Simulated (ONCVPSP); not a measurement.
# An ONCV potential for gallium, from input to tests

Do these settings give a usable potential? It is generated, then checked for transferability, scattering, ghosts and hardness.

The numbers are computed with ONCVPSP 4.0.1.1 (patched build) (PBE, scalar-relativistic, spin-unpolarised reference atom).

### 1 The atom and the settings

The settings as typed:

```json
{
 "element": "gallium (Ga, Z = 31)",
 "type": "optimised norm-conserving Vanderbilt (ONCV)",
 "frozen core": "[Ne]",
 "valence charge": "21",
 "reference configuration": "3s2 3p6 3d10 4s2 4p1",
 "partial waves": "3s+4s: rc 1.15 bohr, ncon 4, nbas 8, qcut 9.9 1/bohr, 2 projectors; 3p+4p: rc 1.20 bohr, ncon 4, nbas 8, qcut 12.8 1/bohr, 2 projectors; 3d: rc 0.90 bohr, ncon 4, nbas 8, qcut 17.5 1/bohr, local",
 "local potential": "the d channel",
 "core correction": "not asked for"
}
```

An earlier all-electron run gives the scale for the radii.

All-electron outer shells of the reference configuration (PBE, scalar-relativistic, ld1.x):

| shell | level (eV) | outermost node (bohr) | outermost maximum (bohr) |
| --- | --- | --- | --- |
| 2s | -1262.33 | 0.07 | 0.18 |
| 2p | -1098.84 | – | 0.15 |
| 3s | -148.13 | 0.27 | 0.56 |
| 3p | -98.86 | 0.24 | 0.56 |
| 3d | -19.15 | – | 0.53 |
| 4s | -8.95 | 0.81 | 1.90 |
| 4p | -2.58 | 0.87 | 2.53 |

### 2 Generating the potential

The input, Ga.dat:

```
# ATOM AND REFERENCE CONFIGURATION
# atsym  z   nc   nv     iexc    psfile
  Ga 31.00    3    5        4      upf
#
#   n    l    f
    1    0    2.00
    2    0    2.00
    2    1    6.00
    3    0    2.00
    3    1    6.00
    3    2   10.00
    4    0    2.00
    4    1    1.00
#
# PSEUDOPOTENTIAL AND OPTIMIZATION
# lmax
    2
#
#   l,   rc,      ep,       ncon, nbas, qcut
    0    1.15    0.00    4    8    9.90
    1    1.20    0.00    4    8   12.80
    2    0.90    0.00    4    8   17.50
#
# LOCAL POTENTIAL
# lloc, lpopt,  rc(5),   dvloc0
    2    5    0.90    0.00
#
# VANDERBILT-KLEINMAN-BYLANDER PROJECTORs
# l, nproj, debl
    0    2    2.40
    1    2    3.80
    2    0    0.30
#
# MODEL CORE CHARGE
# icmod, fcfact, rcfact
    0    0.00    0.00
#
# LOG DERIVATIVE ANALYSIS
# epsh1, epsh2, depsh
   -7.00    5.00    0.04
#
# OUTPUT GRID
# rlmax, drl
    6.00    0.01
#
# TEST CONFIGURATIONS
# ncnf
    4
# nvcnf
#   n    l    f
    5
    3    0    2.00
    3    1    6.00
    3    2   10.00
    4    0    2.00
    4    1    0.00
#
    5
    3    0    2.00
    3    1    6.00
    3    2   10.00
    4    0    1.00
    4    1    0.00
#
    5
    3    0    2.00
    3    1    6.00
    3    2   10.00
    4    0    0.00
    4    1    0.00
#
    5
    3    0    2.00
    3    1    6.00
    3    2    9.00
    4    0    0.00
    4    1    0.00
#
```

The run is started by

```sh
oncvpsp.x < Ga.dat > Ga.out
```

What the program wrote to Ga.out (without the consistency checks and plot data):

```text
ONCVPSP  (Optimized Norm-Conservinng Vanderbilt PSeudopotential)
scalar-relativistic version 4.0.1.1, modified

#   n    l    f        energy (Ha)
    1    0    2.00    -3.7594425E+02
    2    0    2.00    -4.6389588E+01
    2    1    6.00    -4.0381495E+01
    3    0    2.00    -5.4435284E+00
    3    1    6.00    -3.6330117E+00
    3    2   10.00    -7.0391502E-01
    4    0    2.00    -3.2885947E-01
    4    1    1.00    -9.4783800E-02

Reference configufation results
  iterations    31
  all-electron total energy (Ha)   -1.94393780D+03

Begin loop to  construct optimized pseudo wave functions
and semi-local pseudopoentials for all angular momenta

Calculating optimized projector #   1

 for l=   0

    Fraction of norm inside rc  0.962800
    Optimizing pswf for qcut=   9.89 a_B^-1,  ecut=  48.87 Ha
    Residual kinetic energy error=  1.06D-05 Ha

    Energy error per electron        Cutoff
         Ha          eV             Ha
         0.01000     0.27211       14.86
         0.00100     0.02721       32.80
         0.00010     0.00272       41.31
         0.00001     0.00027       49.62

Calculating optimized projector #   2

 for l=   0

    Fraction of norm inside rc  0.054387
    Optimizing pswf for qcut=   9.89 a_B^-1,  ecut=  48.87 Ha
    Residual kinetic energy error=  1.55D-05 Ha

    Energy error per electron        Cutoff
         Ha          eV             Ha
         0.01000     0.27211       11.72
         0.00100     0.02721       29.76
         0.00010     0.00272       41.31
         0.00001     0.00027       53.70

Calculating optimized projector #   1

 for l=   1

    Fraction of norm inside rc  0.952169
    Optimizing pswf for qcut=  12.81 a_B^-1,  ecut=  82.10 Ha
    Residual kinetic energy error=  6.95D-08 Ha

    Energy error per electron        Cutoff
         Ha          eV             Ha
         0.01000     0.27211       42.59
         0.00100     0.02721       53.11
         0.00010     0.00272       62.06
         0.00001     0.00027       69.59

Calculating optimized projector #   2

 for l=   1

    Fraction of norm inside rc  0.021750
    Optimizing pswf for qcut=  12.81 a_B^-1,  ecut=  82.10 Ha
    Residual kinetic energy error=  5.70D-09 Ha

    Energy error per electron        Cutoff
         Ha          eV             Ha
         0.01000     0.27211       26.43
         0.00100     0.02721       39.57
         0.00010     0.00272       50.97
         0.00001     0.00027       60.79

Calculating optimized projector #   1

 for l=   2

    Fraction of norm inside rc  0.676508
    Optimizing pswf for qcut=  17.49 a_B^-1,  ecut= 153.00 Ha
    Residual kinetic energy error=  3.53D-06 Ha

    Energy error per electron        Cutoff
         Ha          eV             Ha
         0.01000     0.27211      102.53
         0.00100     0.02721      121.26
         0.00010     0.00272      135.33
         0.00001     0.00027      147.19

Construct Vanderbilt / Kleinmman-Bylander projectors

B matrix Hermiticity error, ll=   0
   1   2    7.5799E-04

  Orthonormal projector coefficients  3.4335E+01  8.5043E+00

B matrix Hermiticity error, ll=   1
   1   2    3.1126E-04

  Orthonormal projector coefficients  1.6787E+01 -5.7469E+00

Pseudoatom total energy -258.333763

Diagnostic tests using Vanderbilt-Kleinman-Bylander pseudopotentials
  1 or more projectors used as specified by nproj input data

   l    rcore       rmatch      e in        delta e   norm test  slope test

   0   1.1567361   1.1918571  -5.4435284   0.0000109   1.0002544   1.0002274
   0   1.1567361   1.1918571  -0.3288595   0.0000093   1.0000543   1.0000434

   1   1.2062023   1.2428252  -3.6330117  -0.0000163   1.0002976   1.0002918
   1   1.2062023   1.2428252  -0.0947838   0.0000056   1.0000603   1.0000577

   2   0.9051427   0.9326248  -0.7039150  -0.0000100   0.9999996   1.0000201

 Testing for bound ghosts
   n   l    E NL Schr. Eq   E Basis Diag.   E Cutoff

   1   0       -5.443517       -5.443495    197.64
   2   0       -0.328850       -0.187605    197.64

   2   1       -3.633028       -3.633011    209.21
   3   1       -0.094778        0.154197    209.21

 Testing for highly-localized positive-energy ghosts
       l    <radius>/rc     E Basis Diag.   E Cutoff

       0        0.887246       17.778711    197.64  WARNING - GHOST(+)

Test configuration 0

   n   l     f        eae           eps        diff
   1   0  2.0000 -375.94425129
   2   0  2.0000  -46.38958798
   2   1  6.0000  -40.38149478
   3   0  2.0000   -5.44352838   -5.44351748    1.09D-05
   3   1  6.0000   -3.63301169   -3.63302801   -1.63D-05
   3   2 10.0000   -0.70391502   -0.70392507   -1.00D-05
   4   0  2.0000   -0.32885947   -0.32885014    9.32D-06
   4   1  1.0000   -0.09478380   -0.09477819    5.61D-06

    Total energies and differences
      AE_ref= -1.94393780D+03  AE_tst= -1.94393780D+03  dif=  0.00D+00
      PS_ref= -2.58333763D+02  PS_tst= -2.58333763D+02  dif=  5.68D-13
      PSP excitation error= -5.68D-13

Test configuration 1

   n   l     f        eae           eps        diff
   1   0  2.0000 -376.25088414
   2   0  2.0000  -46.69347132
   2   1  6.0000  -40.68571976
   3   0  2.0000   -5.74784119   -5.74769830    1.43D-04
   3   1  6.0000   -3.93746457   -3.93737459    9.00D-05
   3   2 10.0000   -1.00775638   -1.00776411   -7.74D-06
   4   0  2.0000   -0.60019325   -0.60017464    1.86D-05

    Total energies and differences
      AE_ref= -1.94393780D+03  AE_tst= -1.94372876D+03  dif=  2.09D-01
      PS_ref= -2.58333763D+02  PS_tst= -2.58124709D+02  dif=  2.09D-01
      PSP excitation error= -1.61D-05

Test configuration 2

   n   l     f        eae           eps        diff
   1   0  2.0000 -376.70002363
   2   0  2.0000  -47.13262576
   2   1  6.0000  -41.12570041
   3   0  2.0000   -6.19075951   -6.19030777    4.52D-04
   3   1  6.0000   -4.38038008   -4.38022412    1.56D-04
   3   2 10.0000   -1.44638641   -1.44666980   -2.83D-04
   4   0  1.0000   -0.95804225   -0.95796330    7.90D-05

    Total energies and differences
      AE_ref= -1.94393780D+03  AE_tst= -1.94295231D+03  dif=  9.85D-01
      PS_ref= -2.58333763D+02  PS_tst= -2.57348213D+02  dif=  9.86D-01
      PSP excitation error= -5.87D-05

Test configuration 3

psatom: WARNING lschvkbb convergence error n,l,iter=   3   1   4
ea(ii),et,emin,emax -1.031121E-01 -1.134233E-01 -1.134233E-01 -1.134233E-01
run_config: WARNING for fully non-local PS atom, stg. 1
 WARNING no output for configuration 4

Test configuration 4

psatom: WARNING lschvkbb convergence error n,l,iter=   3   1   3
ea(ii),et,emin,emax -9.477819E-02 -1.042560E-01 -1.042560E-01 -1.042560E-01
run_config: WARNING for fully non-local PS atom, stg. 1
 WARNING no output for configuration 5
```

It took 4.1 s on 1 thread of Neoverse-N1, shared host.

All-electron and pseudo partial waves u(r) = r·R(r), from the program's wave files:

```tsv
r (bohr)	3s AE	3s PS
0.060	0.0444	0.2138
0.120	-0.6578	0.4211
0.180	-0.6666	0.6157
0.240	-0.2378	0.7917
0.300	0.3020	0.9436
0.360	0.7715	1.0674
0.420	1.1049	1.1591
0.480	1.2995	1.2169
0.540	1.3789	1.2403
0.600	1.3739	1.2312
0.660	1.3119	1.1924
0.720	1.2159	1.1291
0.780	1.1026	1.0470
0.840	0.9835	0.9524
0.900	0.8661	0.8515
0.960	0.7551	0.7496
1.020	0.6529	0.6515
1.080	0.5610	0.5607
1.140	0.4793	0.4792
1.200	0.4077	0.4076
1.260	0.3455	0.3454
1.320	0.2918	0.2917
1.380	0.2458	0.2457
1.440	0.2065	0.2065
1.500	0.1732	0.1732
1.560	0.1450	0.1450
```

### 3 Transferability, from the output's test configurations

2 tests gave no usable energy difference (3s2 3p6 3d10 4s0 4p0; 3s2 3p6 3d9 4s0 4p0).

Energies count from the reference configuration 3s2 3p6 3d10 4s2 4p1; the error is all-electron less pseudo.

| valence configuration | charge | ΔE all-electron (eV) | error AE − PS (meV) |
| --- | --- | --- | --- |
| 3s2 3p6 3d10 4s2 4p0 | +1 | 5.688 | -0.4 |
| 3s2 3p6 3d10 4s1 4p0 | +2 | 26.817 | -1.6 |

### 4 Scattering by logarithmic derivatives

Taken from the files of the generation run. The phase is arctan(r·R′/R) of the radial function R, unwrapped, with energies in Ha. A pole is an energy at which the radial function vanishes at the test radius. The pseudo phase is shifted by a multiple of π to meet the all-electron one at the reference energy. Levels narrower than the energy grid can be missing from the poles. The last column is the largest difference on the grid between −0.5 and +0.5 Ha.

| channel | radius (bohr) | reference (Ha) | poles AE | poles PS | window around the reference with phases within 0.05 rad (Ha) | largest difference near zero (rad) |
| --- | --- | --- | --- | --- | --- | --- |
| s | 1.17 | -0.33 | -4.85 | -4.85 | the whole range | 0.000 |
| p | 1.22 | -0.09 | -3.06 | -3.06 | the whole range | 0.000 |
| d | 0.92 | -0.70 | 1.79 | 1.96 | below 4.0 | 0.005 |

Phases (rad) along the scan:

```tsv
E (Ha)	d AE	d PS	p AE	p PS
-6.96	1.110	1.122	1.199	1.199
-6.32	1.067	1.081	1.142	1.142
-5.68	1.011	1.027	1.044	1.044
-5.04	0.935	0.954	0.822	0.822
-4.40	0.828	0.851	0.009	0.009
-3.76	0.667	0.695	-1.205	-1.205
-3.12	0.413	0.444	-1.553	-1.553
-2.48	0.019	0.047	-1.697	-1.697
-1.84	-0.467	-0.454	-1.791	-1.791
-1.20	-0.875	-0.873	-1.874	-1.874
-0.56	-1.143	-1.143	-1.964	-1.964
0.08	-1.315	-1.313	-2.078	-2.078
0.72	-1.434	-1.427	-2.243	-2.243
1.36	-1.522	-1.510	-2.505	-2.505
2.00	-1.593	-1.575	-2.925	-2.925
2.64	-1.655	-1.629	-3.451	-3.452
3.28	-1.712	-1.677	-3.874	-3.876
3.92	-1.769	-1.722	-4.135	-4.137
4.56	-1.830	-1.766	-4.295	-4.297
```

### 5 Plane-wave cutoff and ghosts

From the same output: the cutoffs (Ha) at which the residual kinetic energy of the hardest occupied pseudo-wave falls to 1 and 0.1 mHa per electron are 121 Ha and 135 Ha.

The program's own ghost test: no bound ghost flagged; GHOST(+) flagged for s at 483.8 eV.

Cutoff (Ha) at which the first wave of each channel reaches a given error (Ha per electron):

```tsv
error	s	p	d
1.0e-02	14.9	42.6	102.5
3.2e-03	24.6	48.0	112.7
1.0e-03	32.8	53.1	121.3
3.2e-04	37.6	58.0	128.9
1.0e-04	41.3	62.1	135.3
3.2e-05	45.0	66.4	140.8
1.0e-05	49.6	69.6	147.2
```

### 6 Results

| quantity | value |
| --- | --- |
| cutoffs for 1 and 0.1 mHa per electron, occupied waves | 121 Ha and 135 Ha |
| bound ghosts | none found |
| GHOST(+) flags | s at 484 eV |
| largest test error (AE − PS) | -1.6 meV, for 3s2 3p6 3d10 4s1 4p0 (2 tests unsolved) |
| largest phase difference near zero energy, channels read | 0.005 rad |

**Reading.** By total energies transferability is very good where solved: the largest error is 1.6 meV on 26.8 eV, for 3s2 3p6 3d10 4s1 4p0. Of the tests 2 gave no usable energy difference, which is a warning in itself. It counts as very hard, with 121 Ha needed at the looser tolerance. At the looser tolerance the 3d wave is the slowest; 3p needs 53 Ha. The program's ghost test flags no bound state. Near zero energy the phases of the channels with partial waves agree within 0.005 rad. The program also flags highly localised states, GHOST(+) (s). All of this concerns the isolated atom, not yet a solid.
